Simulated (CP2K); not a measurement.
# CHBFN (SMILES N#CBF): GFN1-xTB

What is the energy difference between two shapes of CHBFN at GFN1-xTB? 

The calculation is run with CP2K 2026.2.

2 further runs of the same task are left out: 2 set aside as unsound or not needed.

## (1) The system as given

The species is CHBFN (5 atoms), meant as a singlet with charge 0. SMILES: `N#CBF`. The shape is that of a GFN2-xTB optimisation.

Bond lengths: N1–C2 1.147 Å, C2–B3 1.533 Å, B3–F4 1.306 Å, B3–H5 1.173 Å. Angles: N1–C2–B3 178.2°, C2–B3–F4 119.3°, C2–B3–H5 122.0°, F4–B3–H5 118.7°.

## (2) Energy and gradient at GFN1-xTB

calc.inp

```
&GLOBAL
  PROJECT_NAME calc
  RUN_TYPE ENERGY_FORCE
  PRINT_LEVEL MEDIUM
&END GLOBAL

&FORCE_EVAL
  METHOD Quickstep
  &DFT
    &QS
      METHOD XTB
      EPS_DEFAULT 1.0E-10
      &XTB
        GFN_TYPE TBLITE
        &TBLITE
          METHOD GFN1
        &END TBLITE
        CHECK_ATOMIC_CHARGES F
      &END XTB
    &END QS
    &POISSON
      PERIODIC NONE
      POISSON_SOLVER ANALYTIC
    &END POISSON
    &SCF
      SCF_GUESS ATOMIC
      EPS_SCF 1.0E-06
      MAX_SCF 150
      ADDED_MOS 2
      &DIAGONALIZATION
        ALGORITHM STANDARD
      &END DIAGONALIZATION
      &MIXING
        METHOD DIRECT_P_MIXING
        ALPHA 0.4
      &END MIXING
      &SMEAR ON
        METHOD FERMI_DIRAC
        ELECTRONIC_TEMPERATURE [K] 300
      &END SMEAR
    &END SCF
    &PRINT
      &MOMENTS
        PERIODIC F
        REFERENCE COM
        MAX_MOMENT 1
      &END MOMENTS
      &MO ON
        ENERGIES T
        OCCUPATION_NUMBERS T
        NDIGITS 6
        &EACH
          QS_SCF 0
        &END EACH
        ADD_LAST NUMERIC
      &END MO
      &HIRSHFELD OFF
      &END HIRSHFELD
    &END PRINT
  &END DFT
  &SUBSYS
    &CELL
      ABC 11.9 12.7 12.6
      PERIODIC NONE
    &END CELL
    &COORD
      UNIT bohr
      N      1.2946136    -2.4405246     2.8224005
      C      0.5764987    -1.1053386     1.2733353
      B     -0.3115591     0.7333271    -0.7822899
      F     -2.3161428     0.1823964    -2.1112965
      H      0.7565896     2.6301397    -1.2021682
    &END COORD
    &TOPOLOGY
      &CENTER_COORDINATES
      &END CENTER_COORDINATES
    &END TOPOLOGY
  &END SUBSYS
  # extra output
  &PRINT
    &FORCES ON
    &END FORCES
  &END PRINT
&END FORCE_EVAL
```

Command:

```sh
OMP_NUM_THREADS=1 cp2k.psmp calc.inp > calc.out
```

Output:

```text
CP2K| version string:                                       CP2K version 2026.2
[...]
 GLOBAL| Method name                                                        CP2K
[...]
 GLOBAL| Run type                                                   ENERGY_FORCE
[...]
                             - Atoms:                                          5
[...]
                             - Spherical basis functions:                     18
[...]
 Number of electrons:                                                         20
[...]
  *** SCF run converged in    11 steps ***
[...]
  Fermi energy:                                                -0.36106669830136
[...]
 TB_DIPOLE| Moment [Debye]          0.43614121       1.37739867      -0.59282990
 TB_DIPOLE| Derivative [a.u.]       0.00000000       0.00000000       0.00000000
[...]
 ENERGY| Total FORCE_EVAL ( QS ) energy [hartree]            -12.368537835177364
 FORCES| Atomic forces [hartree/bohr]
 FORCES|   Atom     x               y               z               |f|
 FORCES|      1  5.19434309E-03 -7.80016205E-03  9.97178260E-03   1.36843040E-02
 FORCES|      2 -7.89506698E-03  8.55323858E-03 -1.28860281E-02   1.73648983E-02
 FORCES|      3  1.30507934E-02 -4.90294010E-04  1.16375908E-02   1.74927733E-02
 FORCES|      4 -1.14464847E-02 -3.78475972E-03 -7.15706878E-03   1.40203442E-02
 FORCES|      5  1.09641522E-03  3.52197721E-03 -1.56627654E-03   4.00745206E-03
 FORCES| Sum    -7.43762690E-17  6.50521303E-18 -1.71520784E-16
 FORCES| Total atomic force                                       1.87065567E-16
[...]
```

Wall time 0.4 s (1 thread of Arm Neoverse N1, shared host); peak memory 0.14 GiB.

## (3) The distorted shape, same level

job.inp

```
&GLOBAL
  PROJECT job
  RUN_TYPE ENERGY_FORCE
  PRINT_LEVEL MEDIUM
&END
&FORCE_EVAL
  METHOD Quickstep
  &DFT
    CHARGE 0
    MULTIPLICITY 1
    &QS
      METHOD XTB
      EPS_DEFAULT 1.0E-10
      &XTB
        GFN_TYPE TBLITE
        &TBLITE
          METHOD GFN1
        &END
        CHECK_ATOMIC_CHARGES F
      &END
    &END
    &POISSON
      PERIODIC NONE
      POISSON_SOLVER ANALYTIC
    &END
    &SCF
      SCF_GUESS ATOMIC
      EPS_SCF 1.0E-06
      MAX_SCF 150
      ADDED_MOS 2
      &DIAGONALIZATION
        ALGORITHM STANDARD
      &END
      &MIXING
        METHOD DIRECT_P_MIXING
        ALPHA 0.4
      &END
      &SMEAR ON
        METHOD FERMI_DIRAC
        ELECTRONIC_TEMPERATURE [K] 300
      &END
    &END
    &PRINT
      &MOMENTS
        PERIODIC F
        REFERENCE COM
        MAX_MOMENT 1
      &END
      &MO ON
        ENERGIES T
        OCCUPATION_NUMBERS T
        NDIGITS 6
        &EACH
          QS_SCF 0
        &END
        ADD_LAST NUMERIC
      &END
      &HIRSHFELD OFF
      &END
    &END
  &END
  &SUBSYS
    &CELL
      ABC [angstrom] 11.8 12.8 12.6
      PERIODIC NONE
    &END
    &COORD
      UNIT bohr
      N      1.1516199    -2.4172866     2.7704972
      C      0.4344102    -0.9475880     1.3989643
      B     -0.3556843     0.7183983    -0.8971097
      F     -2.3237131     0.0251334    -2.1738559
      H      0.7841305     2.9082526    -1.1918181
    &END
    &TOPOLOGY
      &CENTER_COORDINATES
      &END
    &END
  &END
  &PRINT
    &FORCES ON
    &END
  &END
&END
```

Command:

```sh
OMP_NUM_THREADS=1 cp2k.psmp -i job.inp -o job.out
```

Output:

```text
CP2K| version string:                                       CP2K version 2026.2
[...]
 GLOBAL| Method name                                                        CP2K
[...]
 GLOBAL| Run type                                                   ENERGY_FORCE
[...]
                             - Atoms:                                          5
[...]
                             - Spherical basis functions:                     18
[...]
 Number of electrons:                                                         20
[...]
  *** SCF run converged in    12 steps ***
[...]
  Fermi energy:                                                -0.35798540231717
[...]
 TB_DIPOLE| Moment [Debye]          0.32178181       1.38538917      -0.66328603
 TB_DIPOLE| Derivative [a.u.]       0.00000000       0.00000000       0.00000000
[...]
 ENERGY| Total FORCE_EVAL ( QS ) energy [hartree]            -12.357530473705685
 FORCES| Atomic forces [hartree/bohr]
 FORCES|   Atom     x               y               z               |f|
 FORCES|      1  1.98747979E-02 -3.77409755E-02  4.35270048E-02   6.09425055E-02
 FORCES|      2 -2.13550580E-02  3.92588765E-02 -5.86043322E-02   7.37005131E-02
 FORCES|      3  3.42959060E-02  3.87032838E-02  3.20897127E-02   6.08596994E-02
 FORCES|      4 -1.13500052E-02 -1.87643774E-03 -1.44031782E-02   1.84335341E-02
 FORCES|      5 -2.14656407E-02 -3.83447470E-02 -2.60920712E-03   4.40216006E-02
 FORCES| Sum     4.16333634E-17  1.59594560E-16 -6.11490025E-17
 FORCES| Total atomic force                                       1.75906114E-16
[...]
```

Run time: 0.4 s. Hardware: 1 thread of Arm Neoverse N1, shared host; peak memory 0.14 GiB.

## (4) What came out

At GFN1-xTB:

| quantity | value |
| --- | --- |
| first shape: total energy | -12.36854 Eh |
| first shape: dipole moment (from atomic charges alone) | 1.56 D |
| first shape: HOMO energy | -13.08 eV |
| first shape: LUMO energy | -8.93 eV |
| first shape: HOMO–LUMO gap | 4.16 eV |
| first shape: largest force on an atom | 0.900 eV/Å |
| distorted shape: total energy | -12.35753 Eh |
| distorted shape: dipole moment (from atomic charges alone) | 1.57 D |
| distorted shape: HOMO energy | -12.93 eV |
| distorted shape: LUMO energy | -8.85 eV |
| distorted shape: HOMO–LUMO gap | 4.08 eV |
| distorted shape: largest force on an atom | 3.790 eV/Å |
| energy change with the atoms displaced | 0.300 eV |

In words: With the atoms displaced the energy rises by 0.30 eV (6.9 kcal/mol). The first shape isn't relaxed at this level, so the change isn't measured from a minimum. The largest force (first shape) is 0.90 eV/Å: the shape isn't a stationary point for this species at this level. The dipole (first shape) comes from point charges on the atoms alone, without atomic dipoles, so it is partial. The dipole (distorted shape) comes from point charges on the atoms alone, without atomic dipoles, so it is partial.
